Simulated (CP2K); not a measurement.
**Si2H5OF (SMILES O[SiH](F)[SiH3]) at BLYP-D3(BJ)/DZVP-MOLOPT-SR-GTH (core potential)**

What is the vertical singlet–triplet gap of Si2H5OF at BLYP-D3(BJ)/DZVP-MOLOPT-SR-GTH (core potential)? 

Program for the calculation: CP2K 2026.2.

1 further run of the same task is left out (set aside as unsound or not needed).

**1. Starting point**

The species is Si2H5OF (9 atoms), meant as a singlet with charge 0. As SMILES, `O[SiH](F)[SiH3]`. The coordinates come from a PBE0-D4/def2-TZVP relaxation. This is one conformer, not always the lowest.

Bond lengths: O1–Si2 1.636 Å, Si2–F3 1.603 Å, Si2–Si4 2.339 Å, O1–H5 0.959 Å, Si2–H6 1.488 Å, Si4–H7 1.487 Å, Si4–H8 1.487 Å, Si4–H9 1.486 Å. Some angles: O1–Si2–F3 110.2°, O1–Si2–Si4 106.9°, F3–Si2–Si4 109.3°, O1–Si2–H6 110.6°, F3–Si2–H6 105.0°, Si4–Si2–H6 114.9°, Si2–O1–H5 118.9°, Si2–Si4–H7 109.6°, Si2–Si4–H8 109.5°, Si2–Si4–H9 110.3°.

**2. A single-point energy at BLYP-D3(BJ)/DZVP-MOLOPT-SR-GTH (core potential)**

The input, gas.inp:

```
&GLOBAL
    PROJECT_NAME gas
    RUN_TYPE ENERGY
    PRINT_LEVEL MEDIUM
&END GLOBAL
&FORCE_EVAL
    METHOD Quickstep
    &DFT
        BASIS_SET_FILE_NAME BASIS_MOLOPT
        POTENTIAL_FILE_NAME GTH_POTENTIALS
        CHARGE 0
        MULTIPLICITY 1
        &QS
            METHOD GPW
            EPS_DEFAULT 1.0E-10
        &END QS
        &MGRID
            CUTOFF 400
            REL_CUTOFF 50
            NGRIDS 4
        &END MGRID
        &POISSON
            PERIODIC NONE
            POISSON_SOLVER MULTIPOLE
        &END POISSON
        &SCF
            SCF_GUESS ATOMIC
            EPS_SCF 1.0E-06
            MAX_SCF 50
            &OT ON
                MINIMIZER CG
                PRECONDITIONER FULL_ALL
            &END OT
            &OUTER_SCF
                EPS_SCF 1.0E-06
                MAX_SCF 8
            &END OUTER_SCF
        &END SCF
        &XC
            &XC_FUNCTIONAL BLYP
            &END XC_FUNCTIONAL
            &VDW_POTENTIAL
                POTENTIAL_TYPE PAIR_POTENTIAL
                &PAIR_POTENTIAL
                    TYPE DFTD3(BJ)
                    PARAMETER_FILE_NAME dftd3.dat
                    REFERENCE_FUNCTIONAL BLYP
                    R_CUTOFF 15
                &END PAIR_POTENTIAL
            &END VDW_POTENTIAL
        &END XC
        &PRINT
            &MOMENTS
                PERIODIC F
                REFERENCE COM
                MAX_MOMENT 1
            &END MOMENTS
            &MO_CUBES
                NLUMO 5
                NHOMO -1
                WRITE_CUBE F
            &END MO_CUBES
            &HIRSHFELD OFF
            &END HIRSHFELD
        &END PRINT
    &END DFT
    &SUBSYS
        &CELL
            ABC [angstrom] 10.8 9.6 11.6
            PERIODIC NONE
        &END CELL
        &COORD
            O     -0.392500    -0.610800     1.768100
            Si    -0.831500    -0.160600     0.257700
            F     -1.775600     1.133800     0.319400
            Si     1.135000     0.371100    -0.891700
            H     -1.050500    -1.005600     2.343000
            H     -1.664600    -1.215400    -0.380600
            H      0.798700     0.860600    -2.255200
            H      1.981700    -0.845200    -1.013900
            H      1.887800     1.425600    -0.163800
        &END COORD
        &TOPOLOGY
            &CENTER_COORDINATES
            &END CENTER_COORDINATES
        &END TOPOLOGY
        &KIND O
            BASIS_SET DZVP-MOLOPT-SR-GTH-q6
            POTENTIAL GTH-BLYP-q6
        &END KIND
        &KIND Si
            BASIS_SET DZVP-MOLOPT-SR-GTH-q4
            POTENTIAL GTH-BLYP-q4
        &END KIND
        &KIND F
            BASIS_SET DZVP-MOLOPT-SR-GTH-q7
            POTENTIAL GTH-BLYP-q7
        &END KIND
        &KIND H
            BASIS_SET DZVP-MOLOPT-SR-GTH-q1
            POTENTIAL GTH-BLYP-q1
        &END KIND
    &END SUBSYS
&END FORCE_EVAL
```

Command:

```bash
$ OMP_NUM_THREADS=1 cp2k.psmp -i gas.inp > gas.out 2>&1
```

What it wrote:

```text
CP2K| version string:                                       CP2K version 2026.2
[...]
 GLOBAL| Method name                                                        CP2K
[...]
 GLOBAL| Run type                                                         ENERGY
[...]
 DFT| Spin restricted Kohn-Sham (RKS) calculation                            RKS
 DFT| Multiplicity                                                             1
[...]
 DFT| Charge                                                                   0
[...]
 FUNCTIONAL| BECKE88:
 FUNCTIONAL| LYP:
[...]
 QS| Method:                                                                 GPW
[...]
 QS| Density cutoff [a.u.]:                                                200.0
[...]
 QS| Relative density cutoff [a.u.]:                                        25.0
[...]
                             - Atoms:                                          9
[...]
                             - Spherical basis functions:                     77
[...]
 Number of electrons:                                                         26
[...]
     1 OT CG       0.15E+00    1.2     0.30253952       -47.1609351562 -4.72E+01
[...]
    36 OT CG       0.78E-01    1.2     0.00000075       -51.1080797725 -5.70E-11
  *** SCF run converged in    36 steps ***
[...]
  Overlap energy of the core charge distribution:               0.00000007552509
  Self energy of the core charge distribution:               -133.92810781113263
  Core Hamiltonian energy:                                     37.22189649306517
  Hartree energy:                                              57.97648615666931
  Exchange-correlation energy:                                -12.36452862223444
  Dispersion energy:                                           -0.01382606436862
  Total energy:                                               -51.10807977247612
[...]
                     Mulliken Population Analysis
 #  Atom  Element  Kind  Atomic population                           Net charge
       1     O        1          6.363980                             -0.363980
       2     Si       2          3.467434                              0.532566
       3     F        3          7.334601                             -0.334601
       4     Si       2          4.134142                             -0.134142
       5     H        4          0.850089                              0.149911
       6     H        4          0.969286                              0.030714
       7     H        4          0.960783                              0.039217
       8     H        4          0.960897                              0.039103
       9     H        4          0.958789                              0.041211
 # Total charge                             26.000000                  0.000000
[...]
  Dipole moment [Debye]
    X= -0.1964782E+00 Y= -0.1364690E+01 Z=  0.1804801E+00  Total=      1.3905232
[...]
 HOMO - LUMO gap [eV] :    6.351314
 ENERGY| Total FORCE_EVAL ( QS ) energy [hartree]            -51.108079772476117
[...]
```

It took 74 s on 1 thread of Arm Neoverse V1, shared host; peak memory 0.96 GiB.

**3. The triplet, same level**

The input, qs.inp:

```
&GLOBAL
  PROJECT qs
  RUN_TYPE ENERGY
  PRINT_LEVEL MEDIUM
&END GLOBAL

&FORCE_EVAL
  METHOD Quickstep
  &DFT
    BASIS_SET_FILE_NAME BASIS_MOLOPT
    POTENTIAL_FILE_NAME GTH_POTENTIALS
    CHARGE 0
    MULTIPLICITY 3
    LSD T
    &QS
      METHOD GPW
      EPS_DEFAULT 1.0E-10
    &END QS
    &MGRID
      CUTOFF 400
      REL_CUTOFF 50
      NGRIDS 4
    &END MGRID
    &POISSON
      PERIODIC NONE
      POISSON_SOLVER MULTIPOLE
    &END POISSON
    &SCF
      SCF_GUESS ATOMIC
      EPS_SCF 1.0E-05
      MAX_SCF 40
      &OT ON
        MINIMIZER DIIS
        PRECONDITIONER FULL_ALL
      &END OT
      &OUTER_SCF
        EPS_SCF 1.0E-05
        MAX_SCF 2
      &END OUTER_SCF
    &END SCF
    &XC
      &XC_FUNCTIONAL BLYP
      &END XC_FUNCTIONAL
      &VDW_POTENTIAL
        POTENTIAL_TYPE PAIR_POTENTIAL
        &PAIR_POTENTIAL
          TYPE DFTD3(BJ)
          PARAMETER_FILE_NAME dftd3.dat
          REFERENCE_FUNCTIONAL BLYP
          R_CUTOFF 15
        &END PAIR_POTENTIAL
      &END VDW_POTENTIAL
    &END XC
    &PRINT
      &MOMENTS
        PERIODIC F
        REFERENCE COM
        MAX_MOMENT 1
      &END MOMENTS
      &MO_CUBES
        NLUMO 2
        NHOMO -1
        WRITE_CUBE F
      &END MO_CUBES
      &HIRSHFELD OFF
      &END HIRSHFELD
    &END PRINT
  &END DFT
  &SUBSYS
    &CELL
      ABC [angstrom] 10.8 9.6 11.6
      PERIODIC NONE
    &END CELL
    &COORD
      O      4.904450     4.084100     7.524200
      Si     4.465450     4.534300     6.013800
      F      3.521350     5.828700     6.075500
      Si     6.431950     5.066000     4.864400
      H      4.246450     3.689300     8.099100
      H      3.632350     3.479500     5.375500
      H      6.095650     5.555500     3.500900
      H      7.278650     3.849700     4.742200
      H      7.184750     6.120500     5.592300
    &END COORD
    &KIND O
      BASIS_SET DZVP-MOLOPT-SR-GTH-q6
      POTENTIAL GTH-BLYP-q6
    &END KIND
    &KIND Si
      BASIS_SET DZVP-MOLOPT-SR-GTH-q4
      POTENTIAL GTH-BLYP-q4
    &END KIND
    &KIND F
      BASIS_SET DZVP-MOLOPT-SR-GTH-q7
      POTENTIAL GTH-BLYP-q7
    &END KIND
    &KIND H
      BASIS_SET DZVP-MOLOPT-SR-GTH-q1
      POTENTIAL GTH-BLYP-q1
    &END KIND
  &END SUBSYS
&END FORCE_EVAL
```

Command:

```bash
$ OMP_NUM_THREADS=1 cp2k.psmp qs.inp > qs.out
```

What it wrote (excerpt; [...] marks lines left out):

```text
CP2K| version string:                                       CP2K version 2026.2
[...]
 GLOBAL| Method name                                                        CP2K
[...]
 GLOBAL| Run type                                                         ENERGY
[...]
 DFT| Spin unrestricted (spin-polarized) Kohn-Sham calculation               UKS
 DFT| Multiplicity                                                             3
[...]
 DFT| Charge                                                                   0
[...]
 FUNCTIONAL| BECKE88:
 FUNCTIONAL| LYP:
[...]
 QS| Method:                                                                 GPW
[...]
 QS| Density cutoff [a.u.]:                                                200.0
[...]
 QS| Relative density cutoff [a.u.]:                                        25.0
[...]
                             - Atoms:                                          9
[...]
                             - Spherical basis functions:                     77
[...]
 Number of electrons:                                                         14
[...]
     1 OT DIIS     0.15E+00    2.4     0.12010808       -48.0038128693 -4.80E+01
[...]
     9 OT DIIS     0.15E+00    2.7     0.00000905       -50.8907518424 -7.59E-07
  *** SCF run converged in     9 steps ***
[...]
  Overlap energy of the core charge distribution:               0.00000007552509
  Self energy of the core charge distribution:               -133.92810781113263
  Core Hamiltonian energy:                                     37.26127807626551
  Hartree energy:                                              58.10079789698660
  Exchange-correlation energy:                                -12.31089401568252
  Dispersion energy:                                           -0.01382606436862
  Total energy:                                               -50.89075184240657
[...]
                     Mulliken Population Analysis
 #  Atom  Element  Kind  Atomic population (alpha,beta) Net charge  Spin moment
       1     O        1         3.177944     3.145490    -0.323434     0.032454
       2     Si       2         2.261939     1.391033     0.347028     0.870906
       3     F        3         3.656628     3.610851    -0.267479     0.045778
[...]
  Dipole moment [Debye]
    X= -0.3750103E-01 Y= -0.1156841E+01 Z=  0.5025530E-01  Total=      1.1585394
[...]
 HOMO - LUMO gap [eV] :    1.316660
 ENERGY| Total FORCE_EVAL ( QS ) energy [hartree]            -50.890751842406566
[...]
```

It took 2.3 min on 1 thread of Arm Neoverse V1, shared host; peak memory 1.2 GiB.

**4. Outcome**

Level: BLYP-D3(BJ)/DZVP-MOLOPT-SR-GTH (core potential).

| quantity | value |
| --- | --- |
| singlet: total energy | -51.10808 Eh |
| singlet: dipole moment | 1.39 D |
| singlet: HOMO energy | -6.94 eV |
| singlet: LUMO energy | -0.59 eV |
| singlet: HOMO–LUMO gap | 6.35 eV |
| singlet: dispersion energy | -36.30 kJ/mol |
| triplet: total energy | -50.89075 Eh |
| triplet: dipole moment | 1.16 D |
| triplet: HOMO energy (highest over α and β) | -1.40 eV |
| triplet: dispersion energy | -36.30 kJ/mol |
| triplet: ⟨S²⟩ | 2.003 |
| vertical energy of the triplet above the singlet | 5.914 eV |

At this shape the triplet lies 5.91 eV (571 kJ/mol) above the singlet.
